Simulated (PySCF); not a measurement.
**One shape, several levels: C3H2F4 (2,3,3,3-tetrafluoropropene)**

We compute a comparison of 6 runs (HF/STO-3G, HF/3-21G, HF/def2-SVP, B3LYP/6-31G*, M06-2X/cc-pVDZ, MP2/6-31G*) of C3H2F4 (2,3,3,3-tetrafluoropropene). 

The results are computed with PySCF 2.14.0.

## Step 1: Starting point

C3H2F4 has 9 atoms, charge 0, and is taken as a singlet. SMILES: `C=C(F)C(F)(F)F`. Geometry: relaxed at PBE0-D4/def2-TZVP.

Bond lengths: C1–C2 1.315 Å, C2–F3 1.331 Å, C2–C4 1.505 Å, C4–F5 1.335 Å, C4–F6 1.332 Å, C4–F7 1.335 Å, C1–H8 1.082 Å, C1–H9 1.079 Å. Some angles: C1–C2–F3 123.0°, C1–C2–C4 125.9°, F3–C2–C4 111.1°, C2–C4–F5 110.9°, C2–C4–F6 111.2°, C2–C4–F7 110.9°, F5–C4–F6 108.1°, F5–C4–F7 107.4°, F6–C4–F7 108.1°, C2–C1–H8 120.5°.

## Step 2: Energy and gradient at HF/STO-3G (run 1)

The input, input.py:

```python
# C=C(F)C(F)(F)F
import pyscf.grad
from pyscf import gto

mol = gto.M(
    atom='''
C      0.141300    -0.942200     1.073600
C     -0.034700    -0.525700    -0.161700
F     -0.225800    -1.353100    -1.186000
C     -0.050500     0.909300    -0.615200
F     -1.218900     1.216800    -1.184200
F      0.143300     1.739700     0.407600
F      0.905600     1.134000    -1.519800
H      0.136100    -1.999400     1.302000
H      0.292200    -0.225700     1.866800
''',
    basis='sto-3g',
    verbose=3,
    max_memory=1860,
)

mf = mol.RHF()
mf.conv_tol = 1e-10
mf.kernel()
if not mf.converged:
    mf = mf.newton().run(mf.mo_coeff, mf.mo_occ)

e_final = mf.e_tot
print('E = %.10f Eh' % e_final)
grad = mf.Gradients().kernel()
dip = mf.dip_moment()
pop, q = mf.mulliken_pop()
```

Launch:

```sh
OMP_NUM_THREADS=1 python input.py
```

Output:

```text
converged SCF energy = -505.487345225772
[... 9 lines left out ...]
Dipole moment(X, Y, Z, Debye):  0.15896, -0.67375,  1.18404
[... 47 lines left out ...]
charge of    8H =      0.08833
```

Run time: 8.2 s. Hardware: 1 thread of Intel Xeon at 2.50GHz (Skylake/Cascade Lake), shared host; peak memory 0.12 GiB.

## Step 3: Energy and gradient at HF/3-21G (run 2)

The input, calc.py:

```python
# C=C(F)C(F)(F)F
import pyscf.grad
from pyscf import gto

mol = gto.M(
    atom='''
C    0.141300  -0.942200   1.073600
C   -0.034700  -0.525700  -0.161700
F   -0.225800  -1.353100  -1.186000
C   -0.050500   0.909300  -0.615200
F   -1.218900   1.216800  -1.184200
F    0.143300   1.739700   0.407600
F    0.905600   1.134000  -1.519800
H    0.136100  -1.999400   1.302000
H    0.292200  -0.225700   1.866800
''',
    verbose=3,
    basis='3-21g',
    max_memory=1860,
)

calc0 = mol.RHF()
calc0.conv_tol = 1e-10
calc0.kernel()
if not calc0.converged:
    calc0 = calc0.newton().run(calc0.mo_coeff, calc0.mo_occ)

etot = calc0.e_tot
print('Final energy', etot)
grad = calc0.Gradients().kernel()
calc0.analyze()
```

Launch:

```sh
OMP_NUM_THREADS=1 python calc.py
```

Output:

```text
converged SCF energy = -509.724268582332
[... 16 lines left out ...]
MO #7   energy= -11.222435549754   occ= 2
[... 11 lines left out ...]
MO #19  energy= -0.71890411646883  occ= 2
[... 11 lines left out ...]
MO #31  energy= 0.287389093174728  occ= 0
[... 11 lines left out ...]
MO #43  energy= 1.05126476245329   occ= 0
[... 11 lines left out ...]
MO #55  energy= 2.33474022459858   occ= 0
[... 11 lines left out ...]
MO #67  energy= 4.7051033535508    occ= 0
[... 10 lines left out ...]
Dipole moment(X, Y, Z, Debye):  0.33587, -1.21358,  2.45134
```

It took 7.5 s on 1 thread of Intel Xeon at 2.50GHz (Skylake/Cascade Lake), shared host; peak memory 0.14 GiB.

Runs 3 to 5 aren't shown in full; the table further down has their settings and results.

## Step 4: Energy and gradient at MP2/6-31G(d) (spherical functions) (run 6)

The input, calc.py:

```python
import pyscf.grad
from pyscf import gto, scf, mp

molecule = gto.Mole()
molecule.atom = [
    ('C', (0.141300, -0.942200, 1.073600)),
    ('C', (-0.034700, -0.525700, -0.161700)),
    ('F', (-0.225800, -1.353100, -1.186000)),
    ('C', (-0.050500, 0.909300, -0.615200)),
    ('F', (-1.218900, 1.216800, -1.184200)),
    ('F', (0.143300, 1.739700, 0.407600)),
    ('F', (0.905600, 1.134000, -1.519800)),
    ('H', (0.136100, -1.999400, 1.302000)),
    ('H', (0.292200, -0.225700, 1.866800)),
]
molecule.spin = 0
molecule.max_memory = 1860
molecule.verbose = 4
molecule.basis = '6-31g*'
molecule.build()

myscf = scf.RHF(molecule)
myscf.conv_tol = 1e-10
myscf.kernel()
if not myscf.converged:
    myscf = myscf.newton().run(myscf.mo_coeff, myscf.mo_occ)

pt = mp.MP2(myscf, frozen=7).run()
energy = pt.e_tot
print('E = %.10f Eh' % energy)
grad = pt.Gradients().kernel()
dip = myscf.dip_moment()
pop, q = myscf.mulliken_pop()
```

Launch:

```sh
OMP_NUM_THREADS=1 python calc.py
```

Output:

```text
PySCF version 2.14.0

[... 67 lines left out ...]
converged SCF energy = -512.495847061347
[... 17 lines left out ...]
Dipole moment(X, Y, Z, Debye):  0.28773, -1.02489,  2.09469
[... 112 lines left out ...]
charge of    8H =      0.23754
```

It took 42 s on 1 thread of Intel Xeon at 2.50GHz (Skylake/Cascade Lake), shared host; peak memory 0.69 GiB.

## Step 5: Overview of the runs

```csv
run,level,integration grid,frozen core orbitals,energy (Eh),dipole moment (D) of the reference,HOMO energy (eV),LUMO energy (eV),wall time
1,HF/STO-3G,–,–,-505.487345,1.37,-9.03,7.53,8.2 s
2,HF/3-21G,–,–,-509.724269,2.76,-11.52,3.57,7.5 s
3,HF/def2-SVP,–,–,-512.094035,2.56,-11.52,3.49,19 s
4,B3LYP/6-31G* (spherical functions),5,–,-514.847880,1.80,-7.85,-0.35,1.9 min
5,M06-2X/cc-pVDZ,5,–,-514.728057,2.02,-9.69,0.58,2.4 min
6,MP2/6-31G* (spherical functions),–,7,-513.539410,2.35,-11.24,3.89,42 s
```

## Step 6: Results

| quantity | value |
| --- | --- |
| run 6: total energy | -513.53941 Eh |
| run 6: dipole moment (Hartree–Fock density) | 2.35 D |
| run 6: HOMO energy (Hartree–Fock orbitals) | -11.24 eV |
| run 6: LUMO energy (Hartree–Fock orbitals) | 3.89 eV |
| run 6: HOMO–LUMO gap (Hartree–Fock orbitals) | 15.13 eV |
| run 6: correlation energy (7 core orbitals frozen) | -1043.6 mEh |
| run 6: largest force on an atom | 0.961 eV/Å |

In words: Over runs 1, 2, 3, 4, 5 the dipole moment (its size) runs from 1.37 D (HF/STO-3G) to 2.76 D (HF/3-21G). Over runs 1, 2, 3, 4, 5 the HOMO–LUMO gap runs from 7.50 eV (B3LYP/6-31G*) to 16.56 eV (HF/STO-3G). The two ends differ in method and basis. Totals of different functionals can't be ranked against each other. In run 1 the basis is minimal, so the values are rough. All runs together took 5.6 min, the longest 2.4 min.
